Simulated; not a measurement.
# Al2O3 (corundum): the structure under pressure, part 2 of 3

Aim: for Al2O3 (corundum), follow the structure under pressure.

DFT PBEsol, scalar-relativistic, plane waves, PAW. The steps go on from the part before.

## Step 3: Cell and atoms relaxed at 4 GPa

It takes the final geometry of step 2.

The input, input.yaml:

```yaml
crystal:
  lattice:
    - [2.3869806195, 1.3781239032, 4.3379899715]
    - [-2.3869806195, 1.3781239032, 4.3379899715]
    - [0.0, -2.7562478064, 4.3379899715]
  atoms:
    - { symbol: Al, position: [0.3520795898, 0.3520795898, 0.3520795898] }
    - { symbol: Al, position: [0.6479204102, 0.6479204102, 0.6479204102] }
    - { symbol: Al, position: [0.1479204102, 0.1479204102, 0.1479204102] }
    - { symbol: Al, position: [0.8520795898, 0.8520795898, 0.8520795898] }
    - { symbol: O, position: [0.5558580802, 0.9441419198, 0.25] }
    - { symbol: O, position: [0.4441419198, 0.0558580802, 0.75] }
    - { symbol: O, position: [0.25, 0.5558580802, 0.9441419198] }
    - { symbol: O, position: [0.75, 0.4441419198, 0.0558580802] }
    - { symbol: O, position: [0.9441419198, 0.25, 0.5558580802] }
    - { symbol: O, position: [0.0558580802, 0.75, 0.4441419198] }
scf:
  occupations: { method: fixed }
output:
  forces: true
  stress: true
  eigenvalues: true
hamiltonian:
  xc: pbesol
basis:
  ecutwfc: 560
kpoints:
  mp_grid: { grid: [5, 5, 5] }
relax:
  f_tol: 0.001
  max_steps: 60
  cell: { stress_tol: 0.02, p_target: 4 }
```

Command:

```console
$ dft run input.yaml --threads 3 --pin off --max-ram 9216MiB --backend cpu --events-out ev --progress --plain --runs-dir out
```

The program printed:

```text
Warning: RAYON_NUM_THREADS=3 ignored (pool sized by the plan → 3); use --threads N
Engine: dft, x86_64-unknown-linux-gnu
Pseudopotentials: kind: paw
Pseudopotential: Al, paw, valence charge 3, recommended cutoff 420 eV (normal), Al.paw
Pseudopotential: O, paw, valence charge 6, recommended cutoff 420 eV (normal), O.paw
Functional definition: PBEsol
  exchange = pbesol_x
  correlation = pbesol_c
Crystal: 10 atoms, lattice volume = 85.620 Å³
Basis set: ecut = 560 eV, 2567 PW (Γ), exchange–correlation on 80×80×80 points (8 copies of the dense FFT grid, shifted against one another)
Bands: 34, of which v1, the nominal top of the filled ones, is band 24 counted from 1 (23 counted from 0)
Symmetry: 12 space group operations
Space group: R-3c (ITA 167), of the structure as read, at distance tolerance 4.4e-5 Å
k-points: 19 of 125
Non-local potential: Al, projectors of the file, l = 0: 2, l = 1: 2, l = 2: 1
Non-local potential: O, projectors of the file, l = 0: 2, l = 1: 2, l = 2: 1
PAW form: soft (Blöchl's): semilocal exchange-correlation on the pseudo side does not see the compensation charge
PAW frozen core: Al, regenerated for the run's functional, and the local potential with it (the file was generated under x = pbe(κ = 0.804, μ = 0.2195149727645171), c = pbe(β = 0.06672455060314922))
PAW frozen core: O, regenerated for the run's functional, and the local potential with it (the file was generated under x = pbe(κ = 0.804, μ = 0.2195149727645171), c = pbe(β = 0.06672455060314922))
PAW one-centre angular grid: Al, 110 points (default); XC on 64 Gauss nodes
PAW one-centre angular grid: O, 110 points (default); XC on 64 Gauss nodes
Initial density: superposition of atomic densities (neutral atoms: chi_scale 0, normalization atom), corrected by the library's trained network
Initial wavefunctions: pseudopotential atomic-orbital guess
Functional: x = pbesol(κ = 0.804, μ = 0.12345679012345678), c = pbesol(β = 0.046)
SCF iter   1: F=—  HF=-5478.934338 eV  |F-HF|=—  |Δ(HF+E_count)|=         —  Δρ=1.59e-2  dr2=1.65e-1  ethr=1.77e-3  ⟨swp⟩=5.2  Hψ=2599  notcnv=0  defer=136
preconditioner: auto → Resta (q_TF=auto, 2.477 Å⁻¹)  ε∞=3.6  [insulator: Δε(μ)=5.915 eV  Ē_g=17.297 eV  n_scr=20 (ndim 8)  ℏωp=27.8 eV  f_vac=0.000  ε∞_Penn≈3.6]
SCF iter   2: F=—  HF=-5478.884885 eV  |F-HF|=—  |Δ(HF+E_count)|=   4.95e-2  Δρ=2.30e-3  dr2=1.81e-3  ethr=3.44e-4  ⟨swp⟩=2.6  Hψ=1200  notcnv=0  defer=149
SCF iter   3: F=—  HF=-5478.884971 eV  |F-HF|=—  |Δ(HF+E_count)|=   8.59e-5  Δρ=1.21e-3  dr2=6.01e-4  ethr=3.78e-6  ⟨swp⟩=2.0  Hψ=724  notcnv=0  defer=152
SCF iter   4: F=—  HF=-5478.885009 eV  |F-HF|=—  |Δ(HF+E_count)|=   3.81e-5  Δρ=8.82e-5  dr2=5.40e-6  ethr=1.25e-6  ⟨swp⟩=2.7  Hψ=949  notcnv=0  defer=144
SCF iter   5: F=—  HF=-5478.885019 eV  |F-HF|=—  |Δ(HF+E_count)|=   1.00e-5  Δρ=1.80e-5  dr2=1.79e-7  ethr=1.13e-8  ⟨swp⟩=2.9  Hψ=1096  notcnv=0  defer=101
SCF iter   6: F=-5478.885019 eV  HF=-5478.885019 eV  |F-HF|=4.22e-9  |Δ(HF+E_count)|=   5.58e-8  Δρ=2.69e-6  dr2=7.76e-9  ethr=2.08e-10  ⟨swp⟩=13.4  Hψ=3896  notcnv=0
SCF 1 converged in 6 iterations: F = -5478.885019 eV  dr2 = 7.76e-9
relax step   1: F+E_penalty+E_count = -5478.88501940 eV  Δ(F+E_penalty+E_count) = +0.000e0 eV  max|allowed force component| = 2.901e-5 eV/Å  Δτ_max = 0.0000 Å  P = -0.001 GPa  Ω = 85.620 Å³  (6 SCF iters, dr2 threshold 1.00e-7 eV, accepted)
Crystal: 10 atoms, lattice volume = 85.011 Å³
Basis set: ecut = 560 eV, 2555 PW (Γ), exchange–correlation on 80×80×80 points (8 copies of the dense FFT grid, shifted against one another)
Initial density: handed on by an earlier stage of this run
Initial wavefunctions: those handed on with the density
iter 1 solved again at ethr=3.40e-6 eV; its pass at ethr=3.10e-3 eV (dr2=1.63e-3 eV) is discarded
SCF iter   1: F=—  HF=-5478.882226 eV  |F-HF|=—  |Δ(HF+E_count)|=         —  Δρ=1.49e-3  dr2=1.61e-3  ethr=3.40e-6  ⟨swp⟩=2.6  Hψ=2397  notcnv=0  defer=151
preconditioner: auto → Resta (q_TF=auto, 2.480 Å⁻¹)  ε∞=3.6  [insulator: Δε(μ)=6.116 eV  Ē_g=17.457 eV  n_scr=20 (ndim 8)  ℏωp=27.9 eV  f_vac=0.000  ε∞_Penn≈3.6]
SCF iter   2: F=—  HF=-5478.881729 eV  |F-HF|=—  |Δ(HF+E_count)|=   4.97e-4  Δρ=3.77e-4  dr2=8.90e-5  ethr=3.36e-6  ⟨swp⟩=2.1  Hψ=956  notcnv=0  defer=152
SCF iter   3: F=—  HF=-5478.881715 eV  |F-HF|=—  |Δ(HF+E_count)|=   1.38e-5  Δρ=1.91e-4  dr2=2.75e-5  ethr=1.85e-7  ⟨swp⟩=1.0  Hψ=578  notcnv=0  defer=69
SCF iter   4: F=-5478.881713 eV  HF=-5478.881713 eV  |F-HF|=2.64e-7  |Δ(HF+E_count)|=   2.55e-6  Δρ=2.66e-5  dr2=6.46e-7  ethr=2.08e-9  ⟨swp⟩=8.5  Hψ=3837  notcnv=0
SCF 2 converged in 4 iterations: F = -5478.881713 eV  dr2 = 6.46e-7
relax step   2: F+E_penalty+E_count = -5478.88171317 eV  Δ(F+E_penalty+E_count) = +3.306e-3 eV  max|allowed force component| = 7.659e-3 eV/Å  Δτ_max = 0.0009 Å  P = +1.744 GPa  Ω = 85.011 Å³  energy of the carried Pulay correction = +1.006e-4 eV  (4 SCF iters, dr2 threshold 1.00e-6 eV, accepted)
Crystal: 10 atoms, lattice volume = 84.241 Å³
Basis set: ecut = 560 eV, 2543 PW (Γ), exchange–correlation on 80×80×80 points (8 copies of the dense FFT grid, shifted against one another)
iter 1 solved again at ethr=5.55e-6 eV; its pass at ethr=3.10e-3 eV (dr2=2.67e-3 eV) is discarded
SCF iter   1: F=—  HF=-5478.868831 eV  |F-HF|=—  |Δ(HF+E_count)|=         —  Δρ=1.92e-3  dr2=2.63e-3  ethr=5.55e-6  ⟨swp⟩=2.1  Hψ=2398  notcnv=0  defer=146
preconditioner: auto → Resta (q_TF=auto, 2.484 Å⁻¹)  ε∞=3.5  [insulator: Δε(μ)=6.238 eV  Ē_g=17.570 eV  n_scr=20 (ndim 8)  ℏωp=28.0 eV  f_vac=0.000  ε∞_Penn≈3.5]
SCF iter   2: F=—  HF=-5478.868018 eV  |F-HF|=—  |Δ(HF+E_count)|=   8.13e-4  Δρ=4.74e-4  dr2=1.31e-4  ethr=5.48e-6  ⟨swp⟩=2.0  Hψ=960  notcnv=0  defer=152
SCF iter   3: F=—  HF=-5478.867993 eV  |F-HF|=—  |Δ(HF+E_count)|=   2.54e-5  Δρ=2.42e-4  dr2=4.04e-5  ethr=2.72e-7  ⟨swp⟩=1.0  Hψ=580  notcnv=0  defer=74
SCF iter   4: F=-5478.867991 eV  HF=-5478.867990 eV  |F-HF|=4.15e-7  |Δ(HF+E_count)|=   2.47e-6  Δρ=3.34e-5  dr2=9.64e-7  ethr=2.08e-9  ⟨swp⟩=9.5  Hψ=4043  notcnv=0
SCF 3 converged in 4 iterations: F = -5478.867991 eV  dr2 = 9.64e-7
relax step   3: F+E_penalty+E_count = -5478.86799054 eV  Δ(F+E_penalty+E_count) = +1.372e-2 eV  max|allowed force component| = 1.454e-2 eV/Å  Δτ_max = 0.0004 Å  P = +4.066 GPa  Ω = 84.241 Å³  energy of the carried Pulay correction = +2.284e-4 eV  (4 SCF iters, dr2 threshold 1.00e-6 eV, accepted)
Crystal: 10 atoms, lattice volume = 84.258 Å³
iter 1 solved again at ethr=8.54e-9 eV; its pass at ethr=3.10e-3 eV (dr2=4.10e-6 eV) is discarded
SCF iter   1: F=—  HF=-5478.868449 eV  |F-HF|=—  |Δ(HF+E_count)|=         —  Δρ=1.05e-4  dr2=4.41e-6  ethr=8.54e-9  ⟨swp⟩=2.3  Hψ=2451  notcnv=0  defer=67
preconditioner: auto → Resta (q_TF=auto, 2.484 Å⁻¹)  ε∞=3.5  [insulator: Δε(μ)=6.220 eV  Ē_g=17.556 eV  n_scr=20 (ndim 8)  ℏωp=28.0 eV  f_vac=0.000  ε∞_Penn≈3.5]
SCF iter   2: F=—  HF=-5478.868453 eV  |F-HF|=—  |Δ(HF+E_count)|=   4.38e-6  Δρ=4.52e-5  dr2=7.43e-7  ethr=8.54e-9  ⟨swp⟩=2.2  Hψ=935  notcnv=0  defer=67
SCF iter   3: F=—  HF=-5478.868453 eV  |F-HF|=—  |Δ(HF+E_count)|=   8.84e-9  Δρ=1.45e-5  dr2=1.09e-7  ethr=1.55e-9  ⟨swp⟩=2.2  Hψ=1040  notcnv=0  defer=67
SCF iter   4: F=-5478.868453 eV  HF=-5478.868453 eV  |F-HF|=2.92e-9  |Δ(HF+E_count)|=   2.91e-8  Δρ=3.05e-6  dr2=7.74e-9  ethr=8.82e-11  ⟨swp⟩=8.7  Hψ=3410  notcnv=0
SCF 4 converged in 4 iterations: F = -5478.868453 eV  dr2 = 7.74e-9
relax step   4: F+E_penalty+E_count = -5478.86845322 eV  Δ(F+E_penalty+E_count) = -4.627e-4 eV  max|allowed force component| = 6.708e-3 eV/Å  Δτ_max = 0.0004 Å  P = +4.001 GPa  Ω = 84.258 Å³  energy of the carried Pulay correction = +2.257e-4 eV  (4 SCF iters, dr2 threshold 4.24e-8 eV, accepted)
Crystal: 10 atoms, lattice volume = 84.260 Å³
iter 1 solved again at ethr=3.19e-10 eV; its pass at ethr=3.10e-3 eV (dr2=1.53e-7 eV) is discarded
SCF iter   1: F=—  HF=-5478.868518 eV  |F-HF|=—  |Δ(HF+E_count)|=         —  Δρ=1.98e-5  dr2=1.90e-7  ethr=3.19e-10  ⟨swp⟩=2.4  Hψ=2613  notcnv=0  defer=38
preconditioner: auto → Resta (q_TF=auto, 2.484 Å⁻¹)  ε∞=3.5  [insulator: Δε(μ)=6.221 eV  Ē_g=17.557 eV  n_scr=20 (ndim 8)  ℏωp=28.0 eV  f_vac=0.000  ε∞_Penn≈3.5]
SCF iter   2: F=—  HF=-5478.868524 eV  |F-HF|=—  |Δ(HF+E_count)|=   5.23e-6  Δρ=9.44e-6  dr2=3.85e-8  ethr=3.19e-10  ⟨swp⟩=2.8  Hψ=1077  notcnv=0  defer=38
SCF iter   3: F=—  HF=-5478.868524 eV  |F-HF|=—  |Δ(HF+E_count)|=   2.47e-9  Δρ=2.59e-6  dr2=4.01e-9  ethr=8.03e-11  ⟨swp⟩=2.3  Hψ=1026  notcnv=0  defer=38
SCF iter   4: F=-5478.868524 eV  HF=-5478.868524 eV  |F-HF|=1.00e-11  |Δ(HF+E_count)|=  1.49e-10  Δρ=6.04e-7  dr2=2.55e-10  ethr=5.86e-12  ⟨swp⟩=7.3  Hψ=3069  notcnv=0
SCF 5 converged in 4 iterations: F = -5478.868524 eV  dr2 = 2.55e-10
relax step   5: F+E_penalty+E_count = -5478.86852365 eV  Δ(F+E_penalty+E_count) = -7.043e-5 eV  max|allowed force component| = 3.369e-3 eV/Å  Δτ_max = 0.0002 Å  P = +3.994 GPa  Ω = 84.260 Å³  energy of the carried Pulay correction = +2.252e-4 eV  (4 SCF iters, dr2 threshold 2.81e-9 eV, accepted)
Crystal: 10 atoms, lattice volume = 84.259 Å³
iter 1 solved again at ethr=6.30e-10 eV; its pass at ethr=3.10e-3 eV (dr2=3.02e-7 eV) is discarded
SCF iter   1: F=—  HF=-5478.868472 eV  |F-HF|=—  |Δ(HF+E_count)|=         —  Δρ=1.94e-5  dr2=3.29e-7  ethr=6.30e-10  ⟨swp⟩=2.0  Hψ=2367  notcnv=0  defer=10
preconditioner: auto → Resta (q_TF=auto, 2.484 Å⁻¹)  ε∞=3.5  [insulator: Δε(μ)=6.222 eV  Ē_g=17.558 eV  n_scr=20 (ndim 8)  ℏωp=28.0 eV  f_vac=0.000  ε∞_Penn≈3.5]
SCF iter   2: F=—  HF=-5478.868477 eV  |F-HF|=—  |Δ(HF+E_count)|=   5.14e-6  Δρ=9.48e-6  dr2=7.98e-8  ethr=6.30e-10  ⟨swp⟩=2.0  Hψ=921  notcnv=0  defer=10
SCF iter   3: F=—  HF=-5478.868477 eV  |F-HF|=—  |Δ(HF+E_count)|=   2.53e-8  Δρ=1.60e-6  dr2=1.30e-9  ethr=1.66e-10  ⟨swp⟩=2.0  Hψ=921  notcnv=0  defer=10
SCF iter   4: F=-5478.868477 eV  HF=-5478.868477 eV  |F-HF|=1.46e-11  |Δ(HF+E_count)|=  1.07e-10  Δρ=5.57e-7  dr2=1.81e-10  ethr=1.48e-12  ⟨swp⟩=7.2  Hψ=3084  notcnv=0
SCF 6 converged in 4 iterations: F = -5478.868477 eV  dr2 = 1.81e-10
relax step   6: F+E_penalty+E_count = -5478.86847742 eV  Δ(F+E_penalty+E_count) = +4.623e-5 eV  max|allowed force component| = 4.502e-5 eV/Å  Δτ_max = 0.0002 Å  P = +4.000 GPa  Ω = 84.259 Å³  energy of the carried Pulay correction = +2.255e-4 eV  (4 SCF iters, dr2 threshold 7.09e-10 eV, accepted)
Initial wavefunctions: pseudopotential atomic-orbital guess (no wavefunctions were taken with the density)
iter 1 solved again at ethr=1.80e-8 eV; its pass at ethr=3.10e-3 eV (dr2=8.66e-6 eV) is discarded
SCF iter   1: F=—  HF=-5478.868247 eV  |F-HF|=—  |Δ(HF+E_count)|=         —  Δρ=2.08e-5  dr2=3.19e-8  ethr=1.80e-8  ⟨swp⟩=3.2  Hψ=4312  notcnv=0  defer=150
preconditioner: auto → Resta (q_TF=auto, 2.484 Å⁻¹)  ε∞=3.5  [insulator: Δε(μ)=6.222 eV  Ē_g=17.590 eV  n_scr=20 (ndim 8)  ℏωp=28.0 eV  f_vac=0.000  ε∞_Penn≈3.5]
SCF iter   2: F=—  HF=-5478.868253 eV  |F-HF|=—  |Δ(HF+E_count)|=   6.00e-6  Δρ=1.08e-5  dr2=8.90e-9  ethr=6.65e-11  ⟨swp⟩=2.1  Hψ=946  notcnv=0  defer=142
SCF iter   3: F=—  HF=-5478.868253 eV  |F-HF|=—  |Δ(HF+E_count)|=   2.40e-8  Δρ=7.96e-7  dr2=2.27e-10  ethr=1.85e-11  ⟨swp⟩=2.4  Hψ=1051  notcnv=0  defer=142
SCF iter   4: F=-5478.868253 eV  HF=-5478.868253 eV  |F-HF|=4.55e-12  |Δ(HF+E_count)|=  2.09e-11  Δρ=1.16e-7  dr2=4.63e-12  ethr=1.00e-12  ⟨swp⟩=13.8  Hψ=5064  notcnv=0
SCF 7 converged in 4 iterations: F = -5478.868253 eV  dr2 = 4.63e-12
relax step   7: F+E_penalty+E_count = -5478.86825276 eV  Δ(F+E_penalty+E_count) = +2.247e-4 eV  max|allowed force component| = 6.805e-5 eV/Å  Δτ_max = 0.0000 Å  P = +4.002 GPa  Ω = 84.259 Å³  stress off target by 2.27e-3 GPa  SCF on the basis re-selected at this cell (its energy is not comparable with the rows above)  (4 SCF iters)
basis re-selected at this cell: Δ(F+E_penalty+E_count) = +2.247e-4 eV, ΔP = +0.002 GPa vs the last step (what re-selecting the basis moved, of the pressure what is left beyond the Pulay correction that the steps carried, after the strain that the cell walked since its last selection, with what the two solves' SCF thresholds leave and, on support functions, any second-order correction that the steps lacked; it is no measure of the basis error at this ecutwfc). This SCF's stress stands 2.27e-3 GPa from its target on what of the cell is left free (relax.cell.stress_tol is 2.00e-2 GPa) and its largest allowed force component is 6.80e-5 eV/Å (relax.f_tol is 1.00e-3 eV/Å): within both
SCF converged after 4 iterations
Free energy (F): -5478.868253 eV
Harris-Foulkes:  -5478.868253 eV  (|F-HF|=4.55e-12)
Internal energy: -5478.868253 eV  (E = F + TS)
E sigma→0 (E₀):  -5478.868253 eV
Fermi energy:    7.757694 eV
--- Per-component energies (eV) ---
  E_band       = 65.653955
  E_kinetic    = 1180.613563
  E_local      = -1963.162463  (includes V_loc(G=0)·N_el)
  E_nonlocal   = 328.065195
  E_hartree    = 723.816524
  E_xc         = -606.514894
  E_vxc        = -693.463492  (∫ρ·V_xc dr)
  E_paw        = -2737.711828  (= ΣΔE_a)
  E_vpaw       = -234.035741  (= ΣTr[D̂ρ^β])
  E_aug_tail   = 0.003783  (compensation charges beyond the density's cutoff)
  E_ewald      = -2404.266417
  E_core_change = 0.288284  (= ΣΔE_core)
  E_smearing   = -0.000000  (= −TS)
  E_closure    = -0.000000  (closes the sum)
  Σ components = -5478.868253   (vs F -5478.868253, Δ=0.00e0)
--- Forces (eV/Å), atoms counted from 1 ---
  atom   1  Al     0.00000000    -0.00000000    -0.00006754
  atom   2  Al    -0.00000000     0.00000000     0.00006754
  atom   3  Al     0.00000000    -0.00000000     0.00006754
  atom   4  Al    -0.00000000     0.00000000    -0.00006754
  atom   5  O     -0.00006805     0.00000000     0.00000000
  atom   6  O      0.00006805    -0.00000000    -0.00000000
  atom   7  O      0.00003402    -0.00005893    -0.00000000
  atom   8  O     -0.00003402     0.00005893     0.00000000
  atom   9  O      0.00003402     0.00005893     0.00000000
  atom  10  O     -0.00003402    -0.00005893    -0.00000000
  max |Σ_I F_I| component: 4.05e-18 eV/Å
--- Stress (GPa, compression-positive) ---
        4.002268       0.000000       0.000000
        0.000000       4.002268      -0.000000
        0.000000      -0.000000       4.002165
  P = ⅓ Tr σ = 4.0022 GPa (40.022 kbar)
--- Band table (eV; the first three rows and the last of 19) ---
  k-point 0: bands = ["-11.5037", "-9.0903", "-8.8064", "-8.8064", "-8.4813", "-8.4813", "0.7473", "1.7466", "2.1005", "2.1005", "3.2333", "3.3021", "3.3021", "4.3542", "4.7808", "6.3210", "6.3210", "6.4309", "6.4309", "7.2343", "7.2343", "7.7066", "7.7066", "7.7577", "13.9798", "16.7845", "18.5547", "19.2464", "19.2464", "19.3345", "20.0262", "20.0262", "20.0589", "21.4258"]
  k-point 1: bands = ["-11.2936", "-9.2358", "-8.8934", "-8.8445", "-8.5785", "-8.4984", "0.9532", "1.4937", "1.8488", "2.5984", "2.8705", "3.3095", "4.4261", "5.0948", "5.1083", "5.7206", "6.0697", "6.3579", "6.4808", "6.6433", "7.0041", "7.3496", "7.6401", "7.6807", "14.8477", "17.4946", "17.9842", "18.6866", "18.8770", "19.0921", "20.3201", "20.3910", "20.5288", "20.5819"]
  k-point 2: bands = ["-10.7105", "-9.9157", "-8.8589", "-8.7791", "-8.7561", "-8.6036", "1.1114", "1.3715", "2.0831", "2.5956", "3.6439", "4.0476", "4.3558", "4.9844", "5.3044", "5.6979", "5.8525", "6.2400", "6.2629", "6.4022", "6.7741", "7.0731", "7.4748", "7.5118", "16.4646", "17.3924", "17.5285", "17.9402", "18.9434", "19.4173", "19.7368", "19.8867", "20.5501", "20.8002"]
  k-point 18: bands = ["-10.4414", "-10.2239", "-9.0943", "-8.9098", "-8.5552", "-8.4844", "1.7794", "2.0801", "2.7591", "2.8000", "3.4740", "3.8743", "4.1123", "4.2643", "4.8947", "5.1624", "5.4114", "5.9885", "6.1946", "6.4277", "6.9636", "6.9770", "7.2075", "7.2626", "16.7916", "17.1066", "18.3521", "18.9011", "19.3541", "19.4606", "19.8135", "20.3620", "20.6594", "20.8181"]
--- Relaxed structure (6 steps of the walk, 6 accepted, 1 SCFs on fresh bases) ---
  F+E_penalty+E_count = -5478.86825276 eV   max|allowed force component| = 6.805e-5 eV/Å   (the final SCF, on the basis selected at the relaxed cell)
  cell:  # Å, volume = 84.2585 Å³
    - [2.3747213483241683, 1.3710460097053094, 4.3131824074851295]
    - [-2.3747213483241683, 1.3710460097053094, 4.3131824074851295]
    - [1.2323320757656641e-34, -2.7420920194106184, 4.3131824074851295]
  atoms:
    - { symbol: Al, position: [0.35205834597354413, 0.35205834597354413, 0.3520583459735442] }
    - { symbol: Al, position: [0.6479416540264556, 0.6479416540264556, 0.6479416540264558] }
    - { symbol: Al, position: [0.14794165402645576, 0.14794165402645576, 0.1479416540264558] }
    - { symbol: Al, position: [0.8520583459735444, 0.8520583459735444, 0.8520583459735445] }
    - { symbol: O, position: [0.5560261484924905, 0.9439738515075093, 0.25000000000000006] }
    - { symbol: O, position: [0.44397385150750945, 0.0560261484924906, 0.7499999999999998] }
    - { symbol: O, position: [0.25, 0.5560261484924907, 0.9439738515075092] }
    - { symbol: O, position: [0.75, 0.4439738515075094, 0.05602614849249066] }
    - { symbol: O, position: [0.9439738515075093, 0.25, 0.5560261484924905] }
    - { symbol: O, position: [0.05602614849249049, 0.7499999999999998, 0.4439738515075094] }
```

Run time: 11 s. Hardware: 3 threads of Intel Xeon Platinum 8259CL at 2.50GHz (Skylake/Cascade Lake), shared host; peak memory 0.52 GiB.

Relaxation path:

| step | energy from step 1 (eV/cell) | largest force component (eV/Å) | pressure (GPa) | volume (Å³) |
| --- | --- | --- | --- | --- |
| 1 | 0.0000 | 0.0000 | 0.00 | 85.62 |
| 2 | 0.0033 | 0.0077 | 1.74 | 85.01 |
| 3 | 0.0170 | 0.0145 | 4.07 | 84.24 |
| 4 | 0.0166 | 0.0067 | 4.00 | 84.26 |
| 5 | 0.0165 | 0.0034 | 3.99 | 84.26 |
| 6 | 0.0165 | 0.0000 | 4.00 | 84.26 |
| 7 | 0.0168 | 0.0001 | 4.00 | 84.26 |

Step 1 is the start. Step 7 repeats the geometry before it on a plane-wave basis chosen anew for that cell, so its energy need not be comparable with the rows above.

Lengths and angles in the start's conventional setting:

«Before» is this run's own start.

|  | before | after | change |
| --- | --- | --- | --- |
| a (Å) | 4.774 | 4.749 | -0.5 % |
| b (Å) | 4.774 | 4.749 | -0.5 % |
| c (Å) | 13.014 | 12.940 | -0.6 % |
| volume (Å³/atom) | 8.56 | 8.43 | -1.6 % |
| shortest distance (Å) | 1.861 | 1.851 | -0.5 % |
| space group (0.01 Å) | R-3c | R-3c | same |

The run keeps the 12 symmetry operations of the start, so it could not have lowered the symmetry.

[end of part 2 of 3]
